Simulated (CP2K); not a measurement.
# CH8FPSi2 (SMILES C[Si@@H](F)[P@H][SiH3]): a first try and a second

Aim: the energy of CH8FPSi2 at AM1.

Program for the calculation: CP2K 2026.2.

2 further runs of the same task are left out: 2 set aside as unsound or not needed.

## Step 1: The molecule

The species is CH8FPSi2 (13 atoms), meant as a singlet with charge 0. As SMILES, `C[Si@@H](F)[P@H][SiH3]`. Geometry: relaxed at GFN2-xTB. This is one conformer, not always the lowest.

Bond lengths: C1–Si2 1.893 Å, Si2–F3 1.625 Å, Si2–P4 2.236 Å, P4–Si5 2.235 Å, C1–H6 1.086 Å, C1–H7 1.087 Å, C1–H8 1.085 Å, Si2–H9 1.458 Å, P4–H10 1.381 Å, Si5–H11 1.463 Å, Si5–H12 1.464 Å, Si5–H13 1.464 Å. Some angles: C1–Si2–F3 106.4°, C1–Si2–P4 111.4°, F3–Si2–P4 111.6°, Si2–P4–Si5 101.7°, C1–Si2–H9 114.6°, F3–Si2–H9 102.3°, P4–Si2–H9 110.2°, Si2–C1–H6 110.7°, Si2–C1–H7 111.4°, Si2–C1–H8 111.0°.

## Step 2: First attempt

gas.inp reads:

```
&GLOBAL
 PROJECT_NAME gas
 RUN_TYPE ENERGY
 PRINT_LEVEL MEDIUM
&END

&FORCE_EVAL
 METHOD QS
 &DFT
  CHARGE 0
  MULTIPLICITY 1
  &QS
   METHOD AM1
   EPS_DEFAULT 1.0E-10
   &SE
    &COULOMB
     CUTOFF [angstrom] 50
     RC_RANGE [angstrom] 0
    &END
    &EXCHANGE
     CUTOFF [angstrom] 50
     RC_RANGE [angstrom] 0
    &END
   &END
  &END
  &POISSON
   PERIODIC NONE
   POISSON_SOLVER ANALYTIC
  &END
  &SCF
   SCF_GUESS ATOMIC
   EPS_SCF 1.0E-07
   MAX_SCF 65
   &DIAGONALIZATION
    ALGORITHM STANDARD
   &END
   &MIXING
    METHOD DIRECT_P_MIXING
    ALPHA 0.4
   &END
  &END
  &PRINT
   &MOMENTS
    PERIODIC F
    REFERENCE COM
    MAX_MOMENT 1
   &END
   &MO ON
    ENERGIES T
    OCCUPATION_NUMBERS T
    NDIGITS 6
    &EACH
     QS_SCF 0
    &END
    ADD_LAST NUMERIC
   &END
   &HIRSHFELD OFF
   &END
  &END
 &END
 &SUBSYS
  &CELL
   ABC [angstrom] 20.9 21.4 20.1
   PERIODIC NONE
  &END
  &COORD
   C      0.155100     1.460930     1.436620
   Si    -1.129550     0.689570     0.280580
   F     -1.000880     1.472490    -1.137060
   P     -0.793470    -1.507510     0.040290
   Si     1.103000    -1.548400    -1.141080
   H     -0.025550     2.524600     1.556570
   H      1.162720     1.336080     1.048370
   H      0.119260     1.002510     2.419490
   H     -2.515320     0.948110     0.654270
   H     -1.633440    -1.621520    -1.049670
   H      1.238710    -2.916810    -1.640760
   H      2.382550    -1.230810    -0.204420
   H      2.182550    -1.230810    -0.204420
  &END
  &TOPOLOGY
   &CENTER_COORDINATES
   &END
  &END
 &END
&END
```

Run with:

```
$ OMP_NUM_THREADS=1 cp2k.psmp -i gas.inp -o gas.out
```

Log:

```text
CP2K| version string:                                       CP2K version 2026.2
[...]
 GLOBAL| Method name                                                        CP2K
[...]
 GLOBAL| Run type                                                         ENERGY
[...]
                             - Atoms:                                         13
[...]
                             - Spherical basis functions:                     28
[...]
 *** WARNING in particle_methods.F:720 :: The distance between the atoms  ***
 *** 12 and 13 is only 0.200 angstrom and thus smaller than the threshold ***
 *** of 0.500 angstrom                                                    ***
[...]
 Number of electrons:                                                         32
[...]
     1 P_Mix/Diag. 0.40E+00    0.0     0.84678976       -30.8069780441 -3.08E+01
[...]
    54 DIIS/Diag.  0.65E-07    0.0     0.00000010       -37.0852206692 -2.84E-14
  *** SCF run converged in    54 steps ***
  Core-core repulsion energy [eV]:                           2161.60728236338582
  Core Hamiltonian energy [eV]:                             -1633.59003140084201
  Two-electron integral energy [eV]:                        -3074.31485199670760
  Electronic energy [eV]:                                   -3170.74745739919626
  Total energy [eV]:                                        -1009.14017503581022
  Atomic reference energy [eV]:                              1015.70009746105075
  Heat of formation [kcal/mol]:                               151.27541684632894
[...]
 SE_DIPOLE| Moment [Debye]         -2.97252896      -1.32459925      -0.49730204
 SE_DIPOLE| Derivative [a.u.]       0.00000000       0.00000000       0.00000000
 ENERGY| Total FORCE_EVAL ( QS ) energy [hartree]            -37.085220669240918
[...]
```

Wall time 0.26 s (1 thread of Arm Neoverse V2, shared host).

## Step 3: What went wrong

It ran to the end. The result can't be trusted all the same.

Cause: two atoms lie on top of or far too near each other. As the program read them, the closest atoms are 0.20 Å apart, against 1.09 Å in the sound input.

## Step 4: The mended input

mol.inp reads:

```
&global
  project_name mol
  run_type ENERGY
  print_level MEDIUM
&end global

&force_eval
  method QS
  &dft
    &qs
      method AM1
      eps_default 1.0E-10
      &se
        &coulomb
          cutoff [angstrom] 50
          rc_range [angstrom] 0
        &end coulomb
        &exchange
          cutoff [angstrom] 50
          rc_range [angstrom] 0
        &end exchange
      &end se
    &end qs
    &poisson
      periodic NONE
      poisson_solver ANALYTIC
    &end poisson
    &scf
      scf_guess ATOMIC
      eps_scf 1.0E-07
      max_scf 100
      &diagonalization
        algorithm STANDARD
      &end diagonalization
      &mixing
        method DIRECT_P_MIXING
        alpha 0.4
      &end mixing
    &end scf
    &print
      &moments
        periodic F
        reference COM
        max_moment 1
      &end moments
      &mo ON
        energies T
        occupation_numbers T
        ndigits 6
        &each
          qs_scf 0
        &end each
        add_last NUMERIC
      &end mo
      &hirshfeld OFF
      &end hirshfeld
    &end print
  &end dft
  &subsys
    &cell
      abc 20.7 21.4 20.7
      periodic NONE
    &end cell
    &coord
      C      0.155100     1.460930     1.436620
      Si    -1.129550     0.689570     0.280580
      F     -1.000880     1.472490    -1.137060
      P     -0.793470    -1.507510     0.040290
      Si     1.103000    -1.548400    -1.141080
      H     -0.025550     2.524600     1.556570
      H      1.162720     1.336080     1.048370
      H      0.119260     1.002510     2.419490
      H     -2.515320     0.948110     0.654270
      H     -1.633440    -1.621520    -1.049670
      H      1.238710    -2.916810    -1.640760
      H      1.136870    -0.609230    -2.263200
      H      2.182550    -1.230810    -0.204420
    &end coord
    &topology
      &center_coordinates
      &end center_coordinates
    &end topology
  &end subsys
&end force_eval
```

Run with:

```
$ OMP_NUM_THREADS=1 cp2k.psmp -i mol.inp -o mol.out
```

Log:

```text
CP2K| version string:                                       CP2K version 2026.2
[...]
 GLOBAL| Method name                                                        CP2K
[...]
 GLOBAL| Run type                                                         ENERGY
[...]
                             - Atoms:                                         13
[...]
                             - Spherical basis functions:                     28
[...]
 Number of electrons:                                                         32
[...]
     1 P_Mix/Diag. 0.40E+00    0.0     0.84527831       -31.3053776847 -3.13E+01
[...]
    25 DIIS/Diag.  0.71E-07    0.0     0.00000007       -37.4679327555 -7.82E-14
  *** SCF run converged in    25 steps ***
  Core-core repulsion energy [eV]:                           2150.46615526838241
  Core Hamiltonian energy [eV]:                             -1619.80164274545837
  Two-electron integral energy [eV]:                        -3100.43762609045416
  Electronic energy [eV]:                                   -3170.02045579068545
  Total energy [eV]:                                        -1019.55430052230304
  Atomic reference energy [eV]:                              1015.70009746105075
  Heat of formation [kcal/mol]:                               -88.88004108981065
[...]
 SE_DIPOLE| Moment [Debye]         -0.93997482      -2.34646539       1.55154398
 SE_DIPOLE| Derivative [a.u.]       0.00000000       0.00000000       0.00000000
 ENERGY| Total FORCE_EVAL ( QS ) energy [hartree]            -37.467932755527691
[...]
```

Run time: 0.22 s. Hardware: 1 thread of Arm Neoverse V2, shared host.

## Step 5: Results

At AM1:

```
         quantity           value
     total energy    -37.46793 Eh
    dipole moment          2.97 D
      HOMO energy       -10.24 eV
heat of formation  -88.9 kcal/mol
```

The first attempt's energy was +10.414 eV off this one.
